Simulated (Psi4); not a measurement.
**SnH3OF (SMILES [OH][SnH2][F]) at revPBE/def2-SVPD (core potential)**

What is the vertical singlet–triplet gap of SnH3OF at revPBE/def2-SVPD (core potential)? 

The results are computed with Psi4 1.11.

### 1 Starting point

SnH3OF has 6 atoms, charge 0, and is taken as a singlet. As SMILES, `[OH][SnH2][F]`. The shape is that of a PBE0-D4/def2-TZVP optimisation. This is one conformer, not always the lowest.

Bond lengths: O1–Sn2 1.948 Å, Sn2–F3 1.922 Å, O1–H4 0.960 Å, Sn2–H5 1.701 Å, Sn2–H6 1.692 Å. Angles: O1–Sn2–F3 105.3°, O1–Sn2–H5 111.8°, O1–Sn2–H6 106.0°, F3–Sn2–H5 104.3°, F3–Sn2–H6 107.5°, Sn2–O1–H4 114.0°, H5–Sn2–H6 120.8°.

### 2 Energy and forces at revPBE/def2-SVPD (core potential)

File fh3osn.in:

```
memory 2.2 GB

molecule mol {
  0 1
  O     -2.67282863    -0.62927880    -0.80313360
  Sn     0.57126421     0.48358092     0.53611530
  F      2.66281308    -2.48517883     0.57088626
  H     -2.58627917    -1.29578520    -2.48820239
  H      2.07132881     2.48895828    -1.47795480
  H      0.03307021     1.31657219     3.57517286
  units au
  symmetry c1
  no_reorient
  no_com
}

set basis def2-SVPD
set puream true
set e_convergence 1e-09
set d_convergence 1e-08
set scf_type pk
set dft_radial_points 99
set dft_spherical_points 590

e_tot, wfn = gradient("revpbe", return_wfn=True)
oeprop(wfn, "LOWDIN_CHARGES", "DIPOLE", "MAYER_INDICES")
```

On the command line:

```
$ psi4 -i fh3osn.in -o fh3osn.out -n 1
```

fh3osn.out:

```text
[...]
    !!!  WARNING: ECP capability is in beta. Please check occupations closely.  !!!
[...]
  Running in c1 symmetry.
[...]
  Nuclear repulsion =  145.590402903638193
[...]
  Multiplicity = 1
[...]
  Nalpha       = 21
  Nbeta        = 21
[...]
    Number of basis functions: 102
[...]
   @RKS iter   1:  -390.62425949266930   -9.86485e-01   9.88725e-03 ADIIS/DIIS
[...]
   @RKS iter  12:  -391.05501344455746   -4.59863e-11   8.19262e-09 DIIS
[...]
    Orbital Energies [Eh]
    ---------------------
    Doubly Occupied:
       1A    -24.239787     2A    -18.784199     3A     -4.936764
       4A     -3.319559     5A     -3.317553     6A     -3.315105
       7A     -1.039888     8A     -0.994367     9A     -0.980276
      10A     -0.978650    11A     -0.977787    12A     -0.951453
      13A     -0.874671    14A     -0.501462    15A     -0.417035
      16A     -0.355092    17A     -0.349100    18A     -0.328612
      19A     -0.305462    20A     -0.293652    21A     -0.270984
[...]
  @RKS Final Energy:  -391.05501344455746
   => Energetics <=
    Nuclear Repulsion Energy =            145.5904029036381928
    One-Electron Energy =                -911.1066527296692357
    Two-Electron Energy =                 412.6690005349381067
    DFT Exchange-Correlation Energy =     -38.2077641534645096
    Empirical Dispersion Energy =           0.0000000000000000
    VV10 Nonlocal Energy =                  0.0000000000000000
    Total Energy =                       -391.0550134445574599
[...]
  -Total Gradient:
     Atom            X                  Y                   Z
    ------   -----------------  -----------------  -----------------
       1        0.025884242575     0.003733006715    -0.001889377730
       2       -0.005762680928    -0.028011390574    -0.007860388621
       3       -0.018640568505     0.025695651111    -0.000630834677
       4        0.000274125061     0.004917698545     0.012522810141
       5       -0.003296317878    -0.004519342861     0.004114779483
       6        0.001441157119    -0.001858454992    -0.006342179947
[...]
 Multipole Moments:
 ------------------------------------------------------------------------------------
     Multipole            Electronic (a.u.)      Nuclear  (a.u.)        Total (a.u.)
 ------------------------------------------------------------------------------------
 L = 1.  Multiply by 2.5417464519 to convert [e a0] to [Debye]
 Dipole X            :        -14.6873511           14.6686211           -0.0187299
 Dipole Y            :         15.1450485          -14.2523144            0.8927341
 Dipole Z            :        -10.3431006           10.1164598           -0.2266408
 Magnitude           :                                                    0.9212443
[...]
```

Wall time 22 s (1 thread of INTEL XEON PLATINUM 8581C at 2.10GHz (Emerald Rapids), shared host); peak memory 0.86 GiB.

### 3 The triplet: the energy at U-revPBE/def2-SVPD (core potential)

File job.inp:

```
memory 2200 mb

molecule m {
  0 3
  O
  Sn 1 1.948363
  F 2 1.921818 1 105.29803
  H 1 0.960012 2 114.00826 3 -61.06827
  H 2 1.700645 3 104.31635 1 -117.88762
  H 2 1.691663 5 120.78172 3 120.89324
  units angstrom
  symmetry c1
  no_reorient
  no_com
}

set globals {
  basis def2-SVPD
  reference uks
  puream true
  e_convergence 1e-09
  d_convergence 1e-08
  scf_type pk
  dft_radial_points 99
  dft_spherical_points 590
  maxiter 100
}

result = energy('revpbe')
```

On the command line:

```
$ psi4 job.inp job.out -n 1
```

job.out:

```text
[...]
    !!!  WARNING: ECP capability is in beta. Please check occupations closely.  !!!
[...]
  Running in c1 symmetry.
[...]
  Nuclear repulsion =  145.590411261386890
[...]
  Multiplicity = 3
[...]
  Nalpha       = 22
  Nbeta        = 20
[...]
    Number of basis functions: 102
[...]
   @UKS iter   1:  -390.38653222462227   -6.96328e-01   9.81728e-03 ADIIS/DIIS
[...]
   @UKS iter  20:  -390.84440013605081   -2.44427e-12   7.54542e-09 DIIS
[...]
   @S^2 Observed:                2.006449068E+00
[...]
    Orbital Energies [Eh]
    ---------------------
    Alpha Occupied:
       1A    -24.254131     2A    -18.835372     3A     -4.929473
       4A     -3.312196     5A     -3.310336     6A     -3.308276
       7A     -1.047527     8A     -1.000488     9A     -0.977288
      10A     -0.973748    11A     -0.971726    12A     -0.954723
      13A     -0.915788    14A     -0.525944    15A     -0.452544
      16A     -0.381185    17A     -0.368481    18A     -0.357142
      19A     -0.339798    20A     -0.325973    21A     -0.324676
      22A     -0.085153
    Alpha Virtual:
      23A     -0.054894    24A     -0.047802    25A     -0.004616
[...]
  @UKS Final Energy:  -390.84440013605081
   => Energetics <=
    Nuclear Repulsion Energy =            145.5904112613868904
    One-Electron Energy =                -910.5139871557614697
    Two-Electron Energy =                 412.2516095520728641
    DFT Exchange-Correlation Energy =     -38.1724337937490716
    Empirical Dispersion Energy =           0.0000000000000000
    VV10 Nonlocal Energy =                  0.0000000000000000
    Total Energy =                       -390.8444001360508082
[...]
 Multipole Moments:
 ------------------------------------------------------------------------------------
     Multipole            Electronic (a.u.)      Nuclear  (a.u.)        Total (a.u.)
 ------------------------------------------------------------------------------------
 L = 1.  Multiply by 2.5417464519 to convert [e a0] to [Debye]
 Dipole X            :         -0.6596334            1.0181851            0.3585517
 Dipole Y            :         13.3534202          -12.6649715            0.6884488
 Dipole Z            :         11.6222427          -11.7242202           -0.1019774
 Magnitude           :                                                    0.7828923
[...]
```

Wall time 32 s (1 thread of INTEL XEON PLATINUM 8581C at 2.10GHz (Emerald Rapids), shared host); peak memory 0.87 GiB.

### 4 Summary of results

At revPBE/def2-SVPD (core potential):

| quantity | value |
| --- | --- |
| singlet: total energy | -391.05501 Eh |
| singlet: dipole moment | 2.34 D |
| singlet: HOMO energy | -7.37 eV |
| singlet: LUMO energy | -1.61 eV |
| singlet: HOMO–LUMO gap | 5.77 eV |
| singlet: largest force on an atom | 1.633 eV/Å |
| triplet: total energy | -390.84440 Eh |
| triplet: dipole moment | 1.99 D |
| triplet: HOMO energy (highest over α and β) | -2.32 eV |
| triplet: ⟨S²⟩ | 2.006 |
| vertical energy of the triplet above the singlet | 5.731 eV |

At this shape the triplet lies 5.73 eV (132 kcal/mol) above the singlet. The largest force (singlet) is 1.63 eV/Å: the shape isn't a stationary point for this species at this level.
